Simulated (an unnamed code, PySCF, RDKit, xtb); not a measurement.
# Isomers of TiI3F, a sample narrowed down

Which of a sample of isomers of TiI3F is the most stable in the gas at 298.15 K, and what are its properties? The sample is small against all isomers, and the most stable one of this formula need not be in it. One structure proposed beforehand is put among the starts (marked given), to see whether the search confirms or beats it.

The funnel: GFN2-xTB relaxations, single points with a density functional, relaxations at PBE0-D4/def2-SVP, harmonic vibrations (at GFN2-xTB), and a last energy at a higher level. All values are calculated.

1 further run of the same task is left out (set aside as unsound or not needed).

### 1 Candidates

Isomers were drawn by moving bonds and hydrogen atoms under normal valences; this is a sample, not all of them. O–O, O–halogen and N–halogen bonds and N–N–N chains are not drawn. That gives 1 candidate.

| label | SMILES | spin |
| --- | --- | --- |
| c904 | [F][Ti]([I])([I])[I] | singlet |

Candidates are built by distance geometry, with a force field where one applies, in up to four conformers (letters a to d). 6 more come from a given structure, shaken or with two atoms exchanged.

### 2 Search with GFN2-xTB

All 8 starts are relaxed the same way. One of them, c085 (given structure shaken), in full:

Input file start.xyz:

```xyz
5
c085
F     -0.424760     0.466957     2.286382
I      2.077029    -1.305164     0.519302
I     -2.102596    -1.490149    -1.903116
I      0.180599     2.203507    -0.314165
Ti     0.355621    -0.239042    -0.439889
```

Run with:

```console
xtb start.xyz --gfn 2 --opt --uhf 2
```

Log, cut to the lines that bear on the results:

```text
* xtb version 6.7.1
[...]
          :  # basis functions                  44          :
[...]
          :  # electrons                        32          :
[...]
          :  Hamiltonian                  GFN2-xTB          :
[...]
          :  net charge                          0          :
          :  unpaired electrons                  2          :
[...]
   *** convergence criteria satisfied after 39 iterations ***
[...]
   *** GEOMETRY OPTIMIZATION CONVERGED AFTER 16 ITERATIONS ***
[...]
   *** convergence criteria satisfied after 4 iterations ***
[...]
         ::                     SUMMARY                     ::
         :::::::::::::::::::::::::::::::::::::::::::::::::::::
         :: total energy             -17.977431887241 Eh    ::
         :: gradient norm              0.000710142544 Eh/a0 ::
         :: HOMO-LUMO gap              0.003697553712 eV    ::
         ::.................................................::
         :: SCC energy               -18.010190919274 Eh    ::
         :: -> isotropic ES            0.038523140126 Eh    ::
         :: -> anisotropic ES         -0.000835899777 Eh    ::
         :: -> anisotropic XC         -0.015280262993 Eh    ::
         :: -> dispersion             -0.006335857441 Eh    ::
         :: repulsion energy           0.032759032033 Eh    ::
         :: add. restraining           0.000000000000 Eh    ::
         :: total charge               0.000000000022 e     ::
         :::::::::::::::::::::::::::::::::::::::::::::::::::::
[...]
        17        0.5179           -0.3468769              -9.4390 (HOMO)
        18        0.4821           -0.3467410              -9.4353 (LUMO)
[...]
     #   Z          covCN         q      C6AA      α(0)
     1   9          0.664    -0.394    13.465     4.332
     2  53          0.820    -0.081   377.545    33.543
     3  53          0.820    -0.080   377.477    33.540
     4  53          0.820    -0.081   377.598    33.546
     5  22          3.097     0.635   107.617    25.332
[...]
     #   Z sym  total        # sym  WBO       # sym  WBO       # sym  WBO
 ---------------------------------------------------------------------------
     1   9      1.070 --     5      0.990
     2  53      0.941 --     5      0.834
     3  53      0.942 --     5      0.835
     4  53      0.943 --     5      0.836
     5  22      3.495 --     1      0.990     4      0.836     3      0.835
                             2      0.834
 ---------------------------------------------------------------------------
[...]
molecular dipole:
                 x           y           z       tot (Debye)
 q only:        0.323      -0.034      -0.763
   full:       -0.235       0.039       0.589       1.616
molecular quadrupole (traceless):
[...]
          | TOTAL ENERGY              -17.977431887241 Eh   |
          | GRADIENT NORM               0.000710142544 Eh/α |
          | HOMO-LUMO GAP               0.003697553712 eV   |
           -------------------------------------------------
[...]
```

### 3 Distinct minima at GFN2-xTB

8 of the 8 relaxations converged; 5 ended on a minimum already found. 3 distinct structures remain:

| label | start | SMILES after | spin | energy (kcal/mol) |
| --- | --- | --- | --- | --- |
| c904b | drawn | [F][Ti]([I])([I])[I] | singlet | 0.0 |
| c835 | altered | [F][Ti]([I])([I])[I] | triplet | 55.1 |
| c085 | altered | [F][Ti]([I])([I])[I] | triplet | 55.1 |

GFN2-xTB has no spin polarisation, so it can't rank spin states and is rough for open shells.

### 4 Single points on the low minima

A choice of the minima (the low ones first, few conformers of a pattern, up to a cap) and the lowest that fell apart get a single point at r2SCAN-D4/def2-SVP on the tight-binding geometry, and one at HF/STO-3G for comparison. The first, c904b:

Input file input.yaml:

```yaml
crystal:
  periodic: [false, false, false]
  atoms:
    - {symbol: F, position_ang: [-0.639010, -0.015910, -0.543608]}
    - {symbol: I, position_ang: [1.170249, -2.772829, -1.954751]}
    - {symbol: I, position_ang: [-2.020773, -0.616905, -3.798491]}
    - {symbol: I, position_ang: [1.664356, 1.355120, -2.926957]}
    - {symbol: Ti, position_ang: [-0.048760, -0.445128, -2.066908]}
basis:
  gaussian:
    orbitals: def2-SVP
hamiltonian:
  xc: {name: r2SCAN}
  dispersion: d4
scf:
  lower_state_search: "off"
output: {orbitals: {seedname: orbitals}}
```

Run with:

```console
dft run input.yaml --threads 2 --pin off --max-ram 5220MiB --events-out events.jsonl --progress --plain --runs-dir runs
```

Log:

```text
Warning: RAYON_NUM_THREADS=2 ignored (pool sized by the plan → 2); use --threads N
Functional definition: r2SCAN
  name "r2SCAN"
  parameter k0 = 0.174
  parameter k1 = 0.065
  parameter a1 = 4.9479
  exchange = r2scan_x(k0 = k0, k1 = k1, a1 = a1)
  correlation = r2scan_c
these checks for a lower state are left out or cut short: stability, starts, cluster_reference, orbital_swaps, neighbouring_geometries, increment
1476 factors; their error is unknown
mean field evaluation 1: about -50142.5612 eV, gradient 3.2e1 eV
mean field evaluation 2: about -50111.8932 eV, gradient 1.4e2 eV
mean field evaluation 4: about -50128.7831 eV, gradient 8.9e1 eV
mean field evaluation 8: about -50144.3184 eV, gradient 7.9e-4 eV
mean field -50144.31844837 eV, -1842.7697139377 hartree, gradient 1.7e-6 eV, S^2 0.000000; 0 other end points of the search recorded, 0 dependent functions left out
reference -50144.31847573 eV, -1842.7697149431 hartree; 53, 53 occupied and 70, 70 virtual orbitals, 1476 factors
Total energy: -50144.37769328 eV, -1842.7718911482 hartree
Checks for a lower state left out: stability, starts, cluster_reference, orbital_swaps, neighbouring_geometries, increment
```

Wall time 5.7 s (2 threads of Arm Neoverse V1, shared host); peak memory 0.19 GiB.

Relative energies in kcal/mol, each column from its lowest structure that stays in one piece:

| label | SMILES | spin | GFN2-xTB | HF/STO-3G | r2SCAN-D4/def2-SVP |
| --- | --- | --- | --- | --- | --- |
| c904b | [F][Ti]([I])([I])[I] | singlet | 0.0 | 0.0 | 0.0 |
| c835 | [F][Ti]([I])([I])[I] | triplet | 55.1 | – | 46.3 |
| c085 | [F][Ti]([I])([I])[I] | triplet | 55.1 | – | 46.4 |

### 5 Third filter: density-functional geometries

3 candidates are relaxed at PBE0-D4/def2-SVP (chosen among the lowest in one piece, with other spins of them). The first, c904b:

Input file input.yaml:

```yaml
crystal:
  periodic: [false, false, false]
  atoms:
    - symbol: F
      position_ang: [-0.639010, -0.015910, -0.543608]
    - symbol: I
      position_ang: [1.170249, -2.772829, -1.954751]
    - symbol: I
      position_ang: [-2.020773, -0.616905, -3.798491]
    - symbol: I
      position_ang: [1.664356, 1.355120, -2.926957]
    - symbol: Ti
      position_ang: [-0.048760, -0.445128, -2.066908]
basis:
  gaussian: {orbitals: def2-SVP}
hamiltonian: {xc: pbe0, dispersion: d4}
scf: {lower_state_search: "off"}
relax: {f_tol: 0.006}
```

Run with:

```console
dft run input.yaml --threads 2 --pin off --max-ram 5220MiB --events-out events.jsonl --progress --plain --runs-dir runs
```

Log, cut to the lines that bear on the results:

```text
Warning: RAYON_NUM_THREADS=2 ignored (pool sized by the plan → 2); use --threads N
[...]
Functional definition: PBE0
  name "PBE0"
[...]
1653 factors; integrals over basis functions are off by at most 2.3e-4 eV
[...]
mean field -50128.98935931 eV, -1842.2063803054 hartree, gradient 2.4e-6 eV, S^2 0.000000; 0 other end points of the search recorded, 0 dependent functions left out
[...]
reference -50128.98941337 eV, -1842.2063822919 hartree; 53, 53 occupied and 70, 70 virtual orbitals, 1653 factors
relax step   1: F+E_penalty+E_count = -50129.23536064 eV  Δ(F+E_penalty+E_count) = +0.000e0 eV  max|allowed force component| = 1.571e0 eV/Å  Δτ_max = 0.0000 Å  (18 SCF iters, accepted)
[...]
relax step   4: F+E_penalty+E_count = -50129.39957893 eV  Δ(F+E_penalty+E_count) = -1.957e-3 eV  max|allowed force component| = 7.072e-2 eV/Å  Δτ_max = 0.0101 Å  (25 SCF iters, accepted)
[...]
relax step   5: F+E_penalty+E_count = -50129.39968487 eV  Δ(F+E_penalty+E_count) = -1.059e-4 eV  max|allowed force component| = 2.593e-3 eV/Å  Δτ_max = 0.0026 Å  (17 SCF iters, accepted)
Total energy: -50129.39973855 eV, -1842.2214614640 hartree
Atom 0 at    -0.633684    -0.019645    -0.557183 Å, force     0.000487    -0.000391    -0.001169 eV/Å
Atom 1 at     1.133735    -2.698012    -1.969865 Å, force     0.000183    -0.000030    -0.000474 eV/Å
Atom 2 at    -1.950301    -0.614412    -3.751785 Å, force     0.000324    -0.000100    -0.000420 eV/Å
Atom 3 at     1.611367     1.291681    -2.909369 Å, force     0.000204    -0.000173    -0.000529 eV/Å
Atom 4 at    -0.035054    -0.455263    -2.102513 Å, force    -0.001199     0.000694     0.002593 eV/Å
Dipole moment:     0.041776    -0.030384    -0.107799 e Å
Checks for a lower state left out: stability, starts, cluster_reference, orbital_swaps, neighbouring_geometries, increment
```

Wall time 32 s (2 threads of Arm Neoverse V1, shared host); peak memory 0.42 GiB.

Energy change by step (eV): 0.0000, -0.1111, -0.1623, -0.1642, -0.1643.

After the run. Bond lengths: F1–Ti5 1.714 Å, I2–Ti5 2.533 Å, I3–Ti5 2.533 Å, I4–Ti5 2.532 Å. Angles: F1–Ti5–I2 109.8°, F1–Ti5–I3 109.8°, F1–Ti5–I4 109.8°, I2–Ti5–I3 109.1°, I2–Ti5–I4 109.1°, I3–Ti5–I4 109.1°.

### 6 The relaxed candidates

| label | spin | r2SCAN-D4/def2-SVP (kcal/mol) | PBE0-D4/def2-SVP, relaxed (kcal/mol) | time | note |
| --- | --- | --- | --- | --- | --- |
| c904b | singlet | 0.0 | 0.0 | 32 s |  |
| c835 | triplet | 46.3 | 30.1 | 4.8 min |  |
| c085 | triplet | 46.4 | 30.1 | 5 min | same minimum as c835 |

c904b: Bond lengths: F1–Ti5 1.714 Å, I2–Ti5 2.533 Å, I3–Ti5 2.533 Å, I4–Ti5 2.532 Å. Angles: F1–Ti5–I2 109.8°, F1–Ti5–I3 109.8°, F1–Ti5–I4 109.8°, I2–Ti5–I3 109.1°, I2–Ti5–I4 109.1°, I3–Ti5–I4 109.1°.

c835: Bond lengths: F1–Ti5 1.730 Å, I2–Ti5 2.577 Å, I3–Ti5 2.730 Å, I4–Ti5 2.730 Å. Angles: F1–Ti5–I2 121.3°, F1–Ti5–I3 113.2°, F1–Ti5–I4 113.2°, I2–Ti5–I3 113.3°, I2–Ti5–I4 113.1°, I3–Ti5–I4 73.1°.

c085: Bond lengths: F1–Ti5 1.730 Å, I2–Ti5 2.730 Å, I3–Ti5 2.729 Å, I4–Ti5 2.577 Å. Angles: F1–Ti5–I2 113.2°, F1–Ti5–I3 113.2°, F1–Ti5–I4 121.3°, I2–Ti5–I3 73.1°, I2–Ti5–I4 113.2°, I3–Ti5–I4 113.1°.

### 7 Vibrations and thermal terms

The lowest few in one piece go on as finalists. In this search the thermal terms come from GFN2-xTB at its own nearest minimum. The first, c904b:

Input file start.xyz:

```xyz
5
c904b
F     -0.633684    -0.019645    -0.557183
I      1.133735    -2.698012    -1.969865
I     -1.950301    -0.614412    -3.751785
I      1.611367     1.291681    -2.909369
Ti    -0.035054    -0.455263    -2.102513
```

Run with:

```console
xtb start.xyz --gfn 2 --ohess tight
```

Log, cut to the lines that bear on the results:

```text
* xtb version 6.7.1
[...]
          :  # basis functions                  44          :
[...]
          :  # electrons                        32          :
[...]
          :  Hamiltonian                  GFN2-xTB          :
[...]
          :  net charge                          0          :
          :  unpaired electrons                  0          :
[...]
   *** convergence criteria satisfied after 12 iterations ***
[...]
   *** GEOMETRY OPTIMIZATION CONVERGED AFTER 13 ITERATIONS ***
[...]
   *** convergence criteria satisfied after 3 iterations ***
[...]
         ::                     SUMMARY                     ::
         :::::::::::::::::::::::::::::::::::::::::::::::::::::
         :: total energy             -18.065281729366 Eh    ::
         :: gradient norm              0.000179865591 Eh/a0 ::
         :: HOMO-LUMO gap              1.871014053263 eV    ::
         ::.................................................::
         :: SCC energy               -18.113476828600 Eh    ::
         :: -> isotropic ES            0.051845019423 Eh    ::
         :: -> anisotropic ES          0.000429796403 Eh    ::
         :: -> anisotropic XC         -0.016295822343 Eh    ::
         :: -> dispersion             -0.006556160819 Eh    ::
         :: repulsion energy           0.048195099234 Eh    ::
         :: add. restraining           0.000000000000 Eh    ::
         :: total charge               0.000000000000 e     ::
         :::::::::::::::::::::::::::::::::::::::::::::::::::::
[...]
        16        2.0000           -0.4602063             -12.5229 (HOMO)
        17                         -0.3914477             -10.6518 (LUMO)
[...]
     #   Z          covCN         q      C6AA      α(0)
     1   9          0.664    -0.372    13.194     4.288
     2  53          0.841    -0.178   384.940    33.870
     3  53          0.841    -0.178   384.932    33.870
     4  53          0.841    -0.178   384.940    33.870
     5  22          3.118     0.905   104.330    24.942
[...]
          | TOTAL ENERGY              -18.065281729367 Eh   |
          | TOTAL ENTHALPY            -18.051826274800 Eh   |
          | TOTAL FREE ENERGY         -18.098782839041 Eh   |
          | GRADIENT NORM               0.000179836648 Eh/α |
[...]
```

Hardware: 2 threads of Arm Neoverse V1, shared host.

### 8 Thermal terms of the finalists

As xtb prints them, at 298.15 K, with its own treatment of low modes:

| label | SMILES | spin | lowest mode (cm⁻¹) | zero-point (kcal/mol) | G − E (kcal/mol) |
| --- | --- | --- | --- | --- | --- |
| c904b | [F][Ti]([I])([I])[I] | singlet | 51 | 2.8 | -21.0 |
| c835 | [F][Ti]([I])([I])[I] ‡ | triplet | 26 | 2.1 | -22.4 |

‡ marks the bonded skeleton alone, with all bonds drawn single: no Lewis structure was assigned that passes a check against the bond lengths.

### 9 Last filter: a higher level

Single points at CCSD(T)/def2-SVP + MP2/def2-TZVPP - MP2/def2-SVP on the refined geometries decide the order.

c904b, CCSD(T)/def2-SVP:

Input file input.yaml:

```yaml
crystal:
  periodic: [false, false, false]
  atoms:
    - {symbol: F, position_ang: [-0.633684, -0.019645, -0.557183]}
    - {symbol: I, position_ang: [1.133735, -2.698012, -1.969865]}
    - {symbol: I, position_ang: [-1.950301, -0.614412, -3.751785]}
    - {symbol: I, position_ang: [1.611367, 1.291681, -2.909369]}
    - {symbol: Ti, position_ang: [-0.035054, -0.455263, -2.102513]}
basis:
  gaussian: {orbitals: def2-SVP}
correlation: {method: ccsd_t, frozen_orbitals: {Ti: 5, F: 1, I: 4}}
```

Run with:

```console
dft run input.yaml --threads 2 --pin off --max-ram 5220MiB --events-out events.jsonl --progress --plain --runs-dir runs
```

Log, cut to the lines that bear on the results:

```text
Warning: RAYON_NUM_THREADS=2 ignored (pool sized by the plan → 2); use --threads N
Functional definition: HF
  name "HF"
[...]
1481 factors; integrals over basis functions are off by at most 8.3e-4 eV
[...]
mean field -50009.44252844 eV, -1837.8131153026 hartree, gradient 2.0e-6 eV, S^2 0.000000; 0 other end points of the search recorded, 0 dependent functions left out
18 core orbitals not correlated: weight in the atoms' cores, before any rotation towards them, 1.000 or more for the frozen orbitals, at most 0.000 for the correlated occupied ones
reference -50009.44252844 eV, -1837.8131153026 hartree; 35, 35 occupied and 70, 70 virtual orbitals, 1481 factors
second order -24.29796465 eV of doubles, -0.00000000 eV of singles
cycle   1  -21.88975575 eV  change     2.4e0 eV  update   4.0e-1
[...]
cycle  13  -23.77256740 eV  change    5.7e-5 eV  update   3.6e-5
perturbative correction -1.40694595 eV, -0.0517043101 hartree
Total energy: -50034.62204179 eV, -1838.7384453509 hartree
```

Run time: 75 s. Hardware: 2 threads of Arm Neoverse V1, shared host; peak memory 0.94 GiB.

### 10 c904b at MP2/def2-TZVPP

Edit input.yaml of step 9 so:

```diff
@@ -9,3 +9,8 @@
 basis:
-  gaussian: {orbitals: def2-SVP}
-correlation: {method: ccsd_t, frozen_orbitals: {Ti: 5, F: 1, I: 4}}
+  gaussian:
+    orbitals: def2-TZVPP
+magnetization:
+  spin_polarized: false
+correlation:
+  method: mp2
+  frozen_orbitals: {Ti: 5, F: 1, I: 4}
```

Run with:

```console
dft run input.yaml --threads 2 --pin off --max-ram 5220MiB --events-out events.jsonl --progress --plain --runs-dir runs
```

Log:

```text
Warning: RAYON_NUM_THREADS=2 ignored (pool sized by the plan → 2); use --threads N
[... 2 set-up lines as earlier in the session ...]
  exchange = exact_x
  correlation = 0
2088 factors; integrals over basis functions are off by at most 9.2e-4 eV
mean field evaluation 1: about -50010.5238 eV, gradient 5.3e1 eV
mean field evaluation 2: about -50010.6187 eV, gradient 5.3e1 eV
mean field evaluation 4: about -50016.8710 eV, gradient 1.3e1 eV
mean field evaluation 8: about -50017.1861 eV, gradient 1.3e0 eV
mean field evaluation 16: about -50017.2037 eV, gradient 8.9e-6 eV
mean field -50017.20365015 eV, -1838.0983312646 hartree, gradient 8.9e-6 eV, S^2 0.000000; 0 other end points of the search recorded, 0 dependent functions left out
18 core orbitals not correlated: weight in the atoms' cores, before any rotation towards them, 1.000 or more for the frozen orbitals, at most 0.000 for the correlated occupied ones
reference -50017.20365015 eV, -1838.0983312646 hartree; 35, 35 occupied and 192, 192 virtual orbitals, 2088 factors
second order -59.92811123 eV of doubles, -0.00000000 eV of singles
Total energy: -50077.13176138 eV, -1840.3006487317 hartree
```

Run time: 17 s. Hardware: 2 threads of Arm Neoverse V1, shared host; peak memory 0.9 GiB.

### 11 c835 at CCSD(T)/def2-SVP

Input file input.yaml:

```yaml
crystal:
  periodic: [false, false, false]
  atoms:
    - {symbol: F, position_ang: [-0.492757, -0.177997, 1.866016]}
    - {symbol: I, position_ang: [2.185685, -1.546261, -0.418283]}
    - {symbol: I, position_ang: [-1.965178, -0.508763, -1.580856]}
    - {symbol: I, position_ang: [-0.165417, 2.149661, -1.073897]}
    - {symbol: Ti, position_ang: [0.060853, -0.238726, 0.228363]}
basis:
  gaussian:
    orbitals: def2-SVP
magnetization:
  spin_polarized: true
  initial_magnetization: 2
correlation:
  method: ccsd_t
  frozen_orbitals: {Ti: 5, F: 1, I: 4}
scf:
  omitted_lower_state_checks: [cluster_reference]
```

Run with:

```console
dft run input.yaml --threads 2 --pin off --max-ram 5220MiB --events-out events.jsonl --progress --plain --runs-dir runs
```

Log, cut to the lines that bear on the results:

```text
Warning: RAYON_NUM_THREADS=2 ignored (pool sized by the plan → 2); use --threads N
[... 2 set-up lines as earlier in the session ...]
[...]
1480 factors; integrals over basis functions are off by at most 9.2e-4 eV
[...]
mean field -50010.22851547 eV, -1837.8419997930 hartree, gradient 9.3e-6 eV, S^2 2.020900; 12 other end points of the search recorded, 0 dependent functions left out
18 core orbitals not correlated: weight in the atoms' cores, before any rotation towards them, 1.000 or more for the frozen orbitals, at most 0.000 for the correlated occupied ones
reference -50010.22851547 eV, -1837.8419997930 hartree; 36, 34 occupied and 69, 71 virtual orbitals, 1480 factors
second order -21.22791077 eV of doubles, -0.00000000 eV of singles
cycle   1  -21.24583018 eV  change   -1.8e-2 eV  update   1.9e-1
[...]
cycle  15  -22.06091171 eV  change   -8.7e-5 eV  update   6.3e-5
perturbative correction -0.74251028 eV, -0.0272867494 hartree
Total energy: -50033.03193745 eV, -1838.6800100943 hartree
Checks for a lower state left out: cluster_reference
```

Run time: 6.2 min. Hardware: 2 threads of Arm Neoverse V1, shared host; peak memory 2.6 GiB.

### 12 Putting it together

Energies in kcal/mol from c904b; G adds the thermal terms to the CCSD(T)/def2-SVP + MP2/def2-TZVPP - MP2/def2-SVP energy. The columns left of the relaxed level are at the tight-binding geometries.

| label | SMILES | spin | r2SCAN-D4/def2-SVP | PBE0-D4/def2-SVP | HF/def2-SVP | MP2/def2-SVP | CCSD(T)/def2-SVP + MP2/def2-TZVPP - MP2/def2-SVP | G | share at equilibrium | T1 |
| --- | --- | --- | --- | --- | --- | --- | --- | --- | --- | --- |
| c904b | [F][Ti]([I])([I])[I] | singlet | 0.0 | 0.0 | 0.0 | 0.0 | 0.0 | 0.0 | 100.0 % | 0.021 |
| c835 | [F][Ti]([I])([I])[I] ‡ | triplet | 46.3 | 30.1 | -18.1 | 52.7 | 40.1 | 38.7 | < 0.1 % | 0.017 |

‡ marks the bonded skeleton alone, with all bonds drawn single: no Lewis structure was assigned that passes a check against the bond lengths.

Lowest found: c904b, `[F][Ti]([I])([I])[I]`, a singlet. Bond lengths: F1–Ti5 1.714 Å, I2–Ti5 2.533 Å, I3–Ti5 2.533 Å, I4–Ti5 2.532 Å. Angles: F1–Ti5–I2 109.8°, F1–Ti5–I3 109.8°, F1–Ti5–I4 109.8°, I2–Ti5–I3 109.1°, I2–Ti5–I4 109.1°, I3–Ti5–I4 109.1°.

```xyz
5

F    -0.6337   -0.0196   -0.5572
I     1.1337   -2.6980   -1.9699
I    -1.9503   -0.6144   -3.7518
I     1.6114    1.2917   -2.9094
Ti   -0.0351   -0.4553   -2.1025
```

[end of part 1 of 2]
